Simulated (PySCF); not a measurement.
# CH7Ge2NSi: core binding energies at several levels of theory, part 3 of 3

PySCF 2.14.0. Atoms count from 0. Earlier steps stand in the parts before.

## Step 10: X-ray photoelectron lines: SCAN, non-relativistic

The job: settings as JSON, then the geometry in Å.

```
{"job": {"kind": "xps", "x2c": false}, "charge": 0, "multiplicity": 1}
N      0.189207     3.206515    -0.715929
C      0.127154     2.177996    -0.182077
Ge     0.021341     0.429658     0.634442
Si     1.988133    -0.732635    -0.050809
Ge    -2.039971    -0.555665    -0.184527
H     -0.015091     0.689937     2.150247
H      1.965487    -2.096900     0.556904
H      3.207157     0.002671     0.394658
H      1.968134    -0.845691    -1.538739
H     -2.200429    -1.952549     0.440520
H     -1.941170    -0.682871    -1.712758
H     -3.235124     0.329334     0.199733
```

With the program's defaults for keys left out, this is: delta-SCF UKS SCAN, pcX-2 on the ionised atom, pcseg-1 elsewhere, non-relativistic.

Output:

```text
ground state, core basis on atom 0 (N), 166 functions
  cycle   1  E = -4539.91904864  |g| = 4.55e-01
  cycle   2  E = -4539.67894472  |g| = 1.06e+00
  cycle   3  E = -4539.95417524  |g| = 2.64e-01
  cycle   4  E = -4539.96940892  |g| = 4.78e-02
  cycle   5  E = -4539.97011197  |g| = 1.27e-02
  cycle   6  E = -4539.97016117  |g| = 3.60e-03
  cycle   7  E = -4539.97016887  |g| = 1.40e-03
  cycle   8  E = -4539.97016792  |g| = 2.88e-04
  E(ground) = -4540.26193995 Eh
hole in N 1s of atom 0
  cycle   1  E = -4524.38899501  |g| = 1.84e+00
  cycle   2  E = -4521.13603009  |g| = 2.71e+00
  cycle   3  E = -4524.61826671  |g| = 7.99e-01
  cycle   4  E = -4524.87190974  |g| = 7.16e-01
  cycle   5  E = -4525.07419377  |g| = 2.86e-01
  cycle   6  E = -4525.10570363  |g| = 5.73e-02
  cycle   7  E = -4525.10806276  |g| = 1.59e-02
  cycle   8  E = -4525.10835198  |g| = 7.47e-03
  cycle   9  E = -4525.10843792  |g| = 4.82e-03
  cycle  10  E = -4525.10847955  |g| = 2.13e-03
  cycle  11  E = -4525.10848626  |g| = 5.98e-04
  cycle  12  E = -4525.10848560  |g| = 1.51e-04
  E(ion) = -4525.40051553 Eh   <S^2> = 0.8159   hole on atom = 1.000   binding energy = 404.400 eV
ground state, core basis on atom 1 (C), 166 functions
  cycle   1  E = -4539.96189122  |g| = 4.12e-02
  cycle   2  E = -4539.96146767  |g| = 4.69e-02
  cycle   3  E = -4539.96155565  |g| = 4.21e-02
  cycle   4  E = -4539.96196137  |g| = 4.72e-03
  cycle   5  E = -4539.96196623  |g| = 3.94e-04
  E(ground) = -4540.25665264 Eh
hole in C 1s of atom 1
  cycle   1  E = -4528.69444340  |g| = 1.50e+00
  cycle   2  E = -4523.67229472  |g| = 2.68e+00
  cycle   3  E = -4527.54990703  |g| = 1.60e+00
  cycle   4  E = -4529.06282866  |g| = 6.39e-01
  cycle   5  E = -4529.14652989  |g| = 5.07e-01
  cycle   6  E = -4529.25492717  |g| = 7.16e-02
  cycle   7  E = -4529.25903679  |g| = 1.45e-02
  cycle   8  E = -4529.25924284  |g| = 1.07e-02
  cycle   9  E = -4529.25938228  |g| = 4.86e-03
  cycle  10  E = -4529.25945950  |g| = 2.98e-03
  cycle  11  E = -4529.25949243  |g| = 1.25e-03
  cycle  12  E = -4529.25949647  |g| = 4.89e-04
  E(ion) = -4529.55312157 Eh   <S^2> = 0.8231   hole on atom = 1.000   binding energy = 291.258 eV
ground state, core basis on atom 3 (Si), 177 functions
  cycle   1  E = -4539.99059657  |g| = 2.70e-02
  cycle   2  E = -4539.99005454  |g| = 5.13e-02
  cycle   3  E = -4539.99060297  |g| = 1.66e-02
  cycle   4  E = -4539.99067135  |g| = 2.33e-03
  cycle   5  E = -4539.99067032  |g| = 3.59e-04
  E(ground) = -4540.24304027 Eh
hole in Si 1s of atom 3
  cycle   1  E = -4471.21033697  |g| = 4.32e+00
  cycle   2  E = -4471.05706281  |g| = 2.20e+00
  cycle   3  E = -4471.55781622  |g| = 1.02e+00
  cycle   4  E = -4472.00884383  |g| = 7.16e-01
  cycle   5  E = -4472.17430787  |g| = 4.41e-01
  cycle   6  E = -4472.27531874  |g| = 4.80e-02
  cycle   7  E = -4472.27666027  |g| = 2.15e-02
  cycle   8  E = -4472.27697207  |g| = 5.70e-03
  cycle   9  E = -4472.27698940  |g| = 2.19e-03
  cycle  10  E = -4472.27698993  |g| = 3.63e-04
  E(ion) = -4472.53641013 Eh   <S^2> = 0.7526   hole on atom = 1.000   binding energy = 1842.391 eV
hole in Si 2p of atom 3
  cycle   1  E = -4535.69882734  |g| = 1.22e+00
  cycle   2  E = -4535.43003679  |g| = 1.16e+00
  cycle   3  E = -4535.93198244  |g| = 4.11e-01
  cycle   4  E = -4535.98065027  |g| = 3.40e-01
  cycle   5  E = -4536.02785681  |g| = 1.17e-01
  cycle   6  E = -4536.03575052  |g| = 1.54e-02
  cycle   7  E = -4536.03589913  |g| = 5.01e-03
  cycle   8  E = -4536.03591224  |g| = 1.78e-03
  cycle   9  E = -4536.03591532  |g| = 3.69e-04
  E(ion) = -4536.30028111 Eh   <S^2> = 0.7528   hole on atom = 1.002   binding energy = 107.288 eV
  2p3/2 = 107.068 eV   2p1/2 = 107.684 eV
```

Wall time 41 s (1 thread of Arm Neoverse N1, shared host); peak memory 0.58 GiB.

Binding energies by hole, beside the orbital energy of the ground state; the difference holds orbital relaxation and, for a density functional, its self-interaction error:

```
       hole  stands for                environment  ΔSCF (eV; 2p as the shell's mean)  −ε (eV)   ⟨S²⟩
  N1s on N0          N0           nitrile nitrogen                             404.40    385.8  0.816
  C1s on C1          C1             nitrile carbon                             291.26    274.2  0.823
Si1s on Si3         Si3  silicon bonded to Ge, 3 H                            1842.39   1789.8  0.753
Si2p on Si3         Si3  silicon bonded to Ge, 3 H                             107.27     96.9  0.753
```

With the spin-orbit splitting: Si3 2p3/2 107.07, 2p1/2 107.68 eV. The table gives each 2p level as the mean over the whole 2p shell (two parts 2p3/2, one part 2p1/2), which differs a little from the single hole in the log.

## Step 11: What came out

This closing draws on all 3 parts.

```
                                           quantity                 value
                                        point group                    C1
               rotational constants (main isotopes)  1.83, 1.03, 0.75 GHz
                   N1s binding energies, SCAN/pcX-2          N0 404.59 eV
                   C1s binding energies, SCAN/pcX-2          C1 291.34 eV
                  Si1s binding energies, SCAN/pcX-2        Si3 1846.74 eV
                  Si2p binding energies, SCAN/pcX-2         Si3 107.23 eV
                  N1s binding energies, B3LYP/pcX-2          N0 404.67 eV
                  C1s binding energies, B3LYP/pcX-2          C1 291.48 eV
                 Si1s binding energies, B3LYP/pcX-2        Si3 1845.36 eV
                 Si2p binding energies, B3LYP/pcX-2         Si3 107.16 eV
                   N1s binding energies, PBE0/pcX-2          N0 404.17 eV
                   C1s binding energies, PBE0/pcX-2          C1 290.95 eV
                  Si1s binding energies, PBE0/pcX-2        Si3 1844.54 eV
                  Si2p binding energies, PBE0/pcX-2         Si3 106.86 eV
                    N1s binding energies, PBE/pcX-2          N0 403.70 eV
                    C1s binding energies, PBE/pcX-2          C1 290.43 eV
                   Si1s binding energies, PBE/pcX-2        Si3 1843.38 eV
                   Si2p binding energies, PBE/pcX-2         Si3 106.51 eV
                    Si1s binding energies, HF/pcX-2        Si3 1847.64 eV
                    Si2p binding energies, HF/pcX-2         Si3 106.70 eV
                   N1s binding energies, SCAN/pcX-1          N0 404.62 eV
                   C1s binding energies, SCAN/pcX-1          C1 291.37 eV
                  Si1s binding energies, SCAN/pcX-1        Si3 1846.77 eV
                  Si2p binding energies, SCAN/pcX-1         Si3 107.33 eV
               N1s binding energies, SCAN/def2-TZVP          N0 405.16 eV
               C1s binding energies, SCAN/def2-TZVP          C1 291.80 eV
              Si1s binding energies, SCAN/def2-TZVP        Si3 1850.61 eV
              Si2p binding energies, SCAN/def2-TZVP         Si3 107.51 eV
 N1s binding energies, SCAN/pcX-2, non-relativistic          N0 404.40 eV
 C1s binding energies, SCAN/pcX-2, non-relativistic          C1 291.26 eV
Si1s binding energies, SCAN/pcX-2, non-relativistic        Si3 1842.39 eV
Si2p binding energies, SCAN/pcX-2, non-relativistic         Si3 107.27 eV
```

Single values in the summary come from the first sound run of each kind (SCAN/pcX-2), which need not be the best level. The start of the PBE0/def2-SVP relaxation was shaken at random by about 0.01 Å, so part of the energy gained, and of the first lengths quoted, undoes that. The optimisation took 6 steps and gained 0.300 eV; among the close pairs (by a distance rule), Ge4–H10 changed most, from 1.482 to 1.537 Å.
